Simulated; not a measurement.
**CsGe2O4: a trial structure relaxed**

Where does this trial cell of CsGe2O4 go when cell and atoms are let free?

Method: DFT PBE, scalar-relativistic, plane waves, PAW.

**1. The starting structure**

It takes space group P4_2/mmc (No. 131, tetragonal). Conventional cell: a = 5.107 Å, b = 5.107 Å, c = 8.979 Å, α = 90.00°, β = 90.00°, γ = 90.00°. Cs (site symmetry mmm) is surrounded by 8 O at 3.07 Å and 4 Ge at 3.40 Å. Ge (site symmetry mmm) is surrounded by 4 O at 1.70 Å. Around Ge (site symmetry -4m2) lie 4 O at 1.70 Å. Around O (site symmetry m) lie 2 Ge at 1.70 Å.

Structure file:

```
Cs Ge O
1.0
     5.10683    0.00000    0.00000
     0.00000    5.10683    0.00000
     0.00000    0.00000    8.97923
Cs Ge O
2 4 8
Direct
  0.00000 0.50000 0.00000
  0.50000 0.00000 0.50000
  0.50000 0.00000 0.00000
  0.00000 0.50000 0.50000
  0.00000 0.00000 0.25000
  0.00000 0.00000 0.75000
  0.25000 0.00000 0.12500
  0.75000 0.00000 0.12500
  0.25000 0.00000 0.87500
  0.75000 0.00000 0.87500
  0.00000 0.25000 0.37500
  0.00000 0.75000 0.37500
  0.00000 0.25000 0.62500
  0.00000 0.75000 0.62500
```

The cell is invented: 4-connected net, bridging atoms on its edges, guests in its cages (P4_2/mmc, No. 131). Its size is a rough estimate.

**2. The guess as it stands, on a coarse mesh**

Input file input.yaml:

```yaml
crystal:
  lattice:
    - [5.10683018, 0.0, 0.0]
    - [0.0, 5.10683018, 0.0]
    - [0.0, 0.0, 8.97922786]
  atoms:
    - { symbol: Cs, position: [0.0, 0.5, 0.0] }
    - { symbol: Cs, position: [0.5, 0.0, 0.5] }
    - { symbol: Ge, position: [0.5, 0.0, 0.0] }
    - { symbol: Ge, position: [0.0, 0.5, 0.5] }
    - { symbol: Ge, position: [0.0, 0.0, 0.25] }
    - { symbol: Ge, position: [0.0, 0.0, 0.75] }
    - { symbol: O, position: [0.25, 0.0, 0.125] }
    - { symbol: O, position: [0.75, 0.0, 0.125] }
    - { symbol: O, position: [0.25, 0.0, 0.875] }
    - { symbol: O, position: [0.75, 0.0, 0.875] }
    - { symbol: O, position: [0.0, 0.25, 0.375] }
    - { symbol: O, position: [0.0, 0.75, 0.375] }
    - { symbol: O, position: [0.0, 0.25, 0.625] }
    - { symbol: O, position: [0.0, 0.75, 0.625] }
basis:
  ecutwfc: 420
kpoints:
  mp_grid: { grid: [4, 4, 2] }
hamiltonian:
  xc: pbe
scf:
  occupations: { method: gaussian, width: 0.1 }
  lower_state_search: "off"
output:
  forces: true
  stress: true
  eigenvalues: true
```

Run with:

```
$ dft run input.yaml --threads 1 --pin off --max-ram 2560MiB --backend cpu --events-out ev --progress --plain --runs-dir out
```

Standard output:

```text
Warning: RAYON_NUM_THREADS=1 ignored (pool sized by the plan → 1); use --threads N
Engine: dft, aarch64-unknown-linux-gnu
Pseudopotentials: kind: paw
Pseudopotential: Cs, paw, valence charge 9, recommended cutoff 420 eV (normal), Cs.paw
Pseudopotential: Ge, paw, valence charge 14, recommended cutoff 420 eV (normal), Ge.paw
Pseudopotential: O, paw, valence charge 6, recommended cutoff 420 eV (normal), O.paw
Functional definition: PBE
  parameter kappa = 0.804
  parameter beta = 0.06672455060314922
  exchange = pbe_x(kappa = kappa, mu = beta*pi^2/3)
  correlation = pbe_c(beta = beta)
Crystal: 14 atoms, lattice volume = 234.176 Å³
Basis set: ecut = 420 eV, 4567 PW (Γ), exchange–correlation on 72×72×128 points (8 copies of the dense FFT grid, shifted against one another)
Bands: 75, of which v1, the nominal top of the filled ones, is band 61 counted from 1 (60 counted from 0)
Symmetry: 16 space group operations
Space group: P42/mmc (ITA 131), of the structure as read, at distance tolerance 6.2e-5 Å
k-points: 12 of 32
Non-local potential: Cs, projectors of the file, l = 0: 3, l = 1: 2, l = 2: 2, l = 3: 2
Non-local potential: Ge, projectors of the file, l = 0: 2, l = 1: 2, l = 2: 3, l = 3: 1
Non-local potential: O, projectors of the file, l = 0: 2, l = 1: 2, l = 2: 1
PAW form: soft (Blöchl's): semilocal exchange-correlation on the pseudo side does not see the compensation charge
PAW one-centre angular grid: Cs, 194 points (default); XC on 64 Gauss nodes
PAW one-centre angular grid: Ge, 590 points (default); XC on 64 Gauss nodes
PAW one-centre angular grid: O, 110 points (default); XC on 64 Gauss nodes
Initial density: superposition of atomic densities (neutral atoms: chi_scale 0, normalization atom), corrected by the library's trained network
Initial wavefunctions: pseudopotential atomic-orbital guess
Functional: x = pbe(κ = 0.804, μ = 0.2195149727645171), c = pbe(β = 0.06672455060314922)
SCF iter   1: F=—  HF=-33053.090571 eV  |F-HF|=—  |Δ(HF+E_count)|=         —  Δρ=3.79e-3  dr2=4.74e-2  ethr=1.77e-3  ⟨swp⟩=6.8  Hψ=3752  notcnv=0  defer=14
preconditioner: auto → LDOS  [insulator: Δε(μ)=0.122 eV  Ē_g=19.481 eV  σ=0.100 eV  W_gap=0.57  n_scr=54 (ndim 8)  ℏωp=26.8 eV  f_vac=0.164  D(μ)=3.72/eV (n_scr^D=16)  ε∞_Penn≈2.9  β→1.0]
SCF iter   2: F=—  HF=-33053.096829 eV  |F-HF|=—  |Δ(HF+E_count)|=   6.26e-3  Δρ=1.58e-3  dr2=1.19e-2  ethr=3.88e-5  ⟨swp⟩=2.1  Hψ=1584  notcnv=0  defer=76
SCF iter   3: F=—  HF=-33053.099580 eV  |F-HF|=—  |Δ(HF+E_count)|=   2.75e-3  Δρ=8.39e-4  dr2=2.55e-3  ethr=9.74e-6  ⟨swp⟩=2.0  Hψ=1554  notcnv=0  defer=34
automatic band count: iteration 3 solves 71 bands in place of 75: the levels show a gap, and the empty bands left out lie too high to hold charge; the band table lists the bands solved (type scf.n_extra_bands for more)
SCF iter   4: F=—  HF=-33053.100250 eV  |F-HF|=—  |Δ(HF+E_count)|=   6.69e-4  Δρ=4.90e-4  dr2=7.51e-4  ethr=2.09e-6  ⟨swp⟩=2.0  Hψ=1538  notcnv=0  defer=34
SCF iter   5: F=—  HF=-33053.099945 eV  |F-HF|=—  |Δ(HF+E_count)|=   3.05e-4  Δρ=1.26e-4  dr2=2.99e-5  ethr=6.16e-7  ⟨swp⟩=2.0  Hψ=1539  notcnv=0  defer=34
SCF iter   6: F=—  HF=-33053.099640 eV  |F-HF|=—  |Δ(HF+E_count)|=   3.05e-4  Δρ=4.01e-5  dr2=3.98e-6  ethr=2.45e-8  ⟨swp⟩=2.0  Hψ=1575  notcnv=0  defer=33
SCF iter   7: F=—  HF=-33053.099646 eV  |F-HF|=—  |Δ(HF+E_count)|=   5.66e-6  Δρ=1.36e-5  dr2=5.14e-7  ethr=3.26e-9  ⟨swp⟩=2.2  Hψ=1542  notcnv=0  defer=33
SCF iter   8: F=-33053.099647 eV  HF=-33053.099646 eV  |F-HF|=1.06e-7  |Δ(HF+E_count)|=   9.44e-7  Δρ=3.58e-6  dr2=4.23e-8  ethr=8.20e-11  ⟨swp⟩=10.8  Hψ=3670  notcnv=0
SCF 1 converged in 8 iterations: F = -33053.099647 eV  dr2 = 4.23e-8
SCF converged after 8 iterations
Free energy (F): -33053.099647 eV
Harris-Foulkes:  -33053.099646 eV  (|F-HF|=1.06e-7)
Internal energy: -33053.081071 eV  (E = F + TS)
E sigma→0 (E₀):  -33053.090359 eV
Entropy (-TS):   -0.018576 eV (-1.327 meV/atom)
Fermi energy:    9.002584 eV
--- Per-component energies (eV) ---
  E_band       = -860.812170
  E_kinetic    = 2180.789476
  E_local      = -17801.799907  (includes V_loc(G=0)·N_el)
  E_nonlocal   = 2156.514618
  E_hartree    = 7750.918352
  E_xc         = -1248.415927
  E_vxc        = -1275.709353  (∫ρ·V_xc dr)
  E_paw        = -19507.583430  (= ΣΔE_a)
  E_vpaw       = -1622.472940  (= ΣTr[D̂ρ^β])
  E_aug_tail   = 0.021752  (compensation charges beyond the density's cutoff)
  E_ewald      = -6583.526006
  E_smearing   = -0.018576  (= −TS)
  E_closure    = -0.000000  (closes the sum)
  Σ components = -33053.099647   (vs F -33053.099647, Δ=0.00e0)
--- Forces (eV/Å), atoms counted from 1 ---
  atom   1  Cs     0.00000000     0.00000000     0.00000000
  atom   2  Cs     0.00000000     0.00000000     0.00000000
  atom   3  Ge     0.00000000     0.00000000     0.00000000
  atom   4  Ge     0.00000000     0.00000000     0.00000000
  atom   5  Ge     0.00000000     0.00000000     0.00000000
  atom   6  Ge     0.00000000     0.00000000     0.00000000
  atom   7  O     -0.47213223     0.00000000     3.00850360
  atom   8  O      0.47213223     0.00000000     3.00850360
  atom   9  O     -0.47213223     0.00000000    -3.00850360
  atom  10  O      0.47213223     0.00000000    -3.00850360
  atom  11  O      0.00000000    -0.47213223    -3.00850360
  atom  12  O      0.00000000     0.47213223    -3.00850360
  atom  13  O      0.00000000    -0.47213223     3.00850360
  atom  14  O      0.00000000     0.47213223     3.00850360
  max |Σ_I F_I| component: 4.44e-16 eV/Å
--- Stress (GPa, compression-positive) ---
       23.175200       0.000000       0.000000
        0.000000      23.175200       0.000000
        0.000000       0.000000      36.700752
  P = ⅓ Tr σ = 27.6837 GPa (276.837 kbar)
--- Band table (eV; the first three rows and the last of 12) ---
  k-point 0: bands = ["-18.3564", "-18.3564", "-18.1821", "-18.1295", "-18.1295", "-18.0798", "-18.0289", "-17.9581", "-17.9581", "-17.9030", "-17.7636", "-17.7602", "-17.7386", "-17.7381", "-17.6689", "-17.6656", "-17.6567", "-17.6567", "-17.5295", "-17.5242", "-14.4567", "-13.9940", "-13.3799", "-13.2818", "-12.9805", "-12.1302", "-12.1302", "-11.9808", "-10.3933", "-10.3933", "-5.6107", "-3.2908", "-3.1957", "-1.6264", "-1.6264", "-1.3410", "-0.7102", "-0.7102", "-0.6591", "-0.3204", "-0.2398", "-0.2398", "1.7440", "1.9075", "1.9075", "1.9430", "2.7976", "2.7976", "3.1011", "3.5828", "3.8582", "3.8582", "3.8877", "3.9096", "4.4939", "4.6438", "4.6438", "4.8315", "5.8597", "5.8597", "7.1425", "8.9070", "10.0249", "10.0249", "10.6098", "11.6510", "12.1654", "12.5720", "13.2369", "13.2369", "13.2417"]
  k-point 1: bands = ["-18.3564", "-18.3564", "-18.1483", "-18.1483", "-18.1293", "-18.1293", "-17.9581", "-17.9581", "-17.9490", "-17.9490", "-17.7619", "-17.7619", "-17.7379", "-17.7379", "-17.6672", "-17.6672", "-17.6567", "-17.6567", "-17.5268", "-17.5268", "-14.2702", "-14.2702", "-13.3701", "-13.3701", "-12.4089", "-12.4089", "-12.1296", "-12.1296", "-10.3946", "-10.3946", "-4.8688", "-4.8688", "-1.7593", "-1.7593", "-1.4246", "-1.4246", "-0.8941", "-0.8941", "-0.6008", "-0.6008", "-0.4350", "-0.4350", "1.9706", "1.9706", "2.2142", "2.2142", "3.2251", "3.2251", "3.2678", "3.2678", "3.2845", "3.2845", "4.0953", "4.0953", "4.2753", "4.2753", "4.6575", "4.6575", "5.8011", "5.8011", "8.1231", "8.1231", "10.1840", "10.1840", "11.1823", "11.1823", "12.2878", "12.2878", "12.9137", "12.9137", "13.3409"]
  k-point 2: bands = ["-18.3563", "-18.3271", "-18.2254", "-18.1463", "-18.1296", "-18.0654", "-18.0051", "-17.9674", "-17.9580", "-17.9062", "-17.7629", "-17.7608", "-17.7399", "-17.7356", "-17.6689", "-17.6665", "-17.6567", "-17.6561", "-17.5289", "-17.5251", "-14.3514", "-13.9243", "-13.4581", "-13.1417", "-13.0024", "-12.3614", "-12.1270", "-11.8938", "-10.7564", "-10.3927", "-5.3036", "-3.1349", "-2.8318", "-1.5427", "-1.3513", "-1.0894", "-0.9454", "-0.8351", "-0.7551", "-0.5686", "-0.3208", "-0.3080", "1.8156", "1.8553", "1.9580", "2.0326", "2.2318", "2.5602", "3.4991", "3.5155", "3.7061", "3.7967", "3.9181", "4.0098", "4.1390", "4.4188", "4.6322", "4.8532", "5.4870", "5.8686", "7.8728", "8.7609", "9.8180", "10.3649", "11.5139", "11.6136", "12.2301", "12.4039", "12.9648", "13.2181", "13.3583"]
  k-point 11: bands = ["-18.2843", "-18.2843", "-18.2553", "-18.2553", "-18.1202", "-18.1202", "-17.9741", "-17.9741", "-17.9160", "-17.9160", "-17.7617", "-17.7617", "-17.7372", "-17.7372", "-17.6695", "-17.6695", "-17.6556", "-17.6556", "-17.5275", "-17.5275", "-13.7809", "-13.7809", "-13.3975", "-13.3975", "-12.8801", "-12.8801", "-11.6355", "-11.6355", "-11.4282", "-11.4282", "-2.8114", "-2.8114", "-2.7263", "-2.7263", "-1.1842", "-1.1842", "-0.8836", "-0.8836", "-0.7993", "-0.7993", "0.1435", "0.1435", "1.0463", "1.0463", "2.5862", "2.5862", "2.8019", "2.8019", "2.9140", "2.9140", "3.2915", "3.2915", "3.7393", "3.7393", "3.9512", "3.9512", "4.6877", "4.6877", "4.9879", "4.9879", "10.0044", "10.0044", "10.1736", "10.1736", "11.9114", "11.9114", "12.2103", "12.2103", "12.6577", "12.6577", "14.1300"]
```

Run time: 17 s. Hardware: 1 thread of Arm Neoverse V1, shared host; peak memory 0.54 GiB.

Read-out: pressure 27.7 GPa, largest force 3.05 eV/Å, gap on this mesh none (metal). A cheap, loose relaxation comes first.

(Continued in part 2 of 3.)
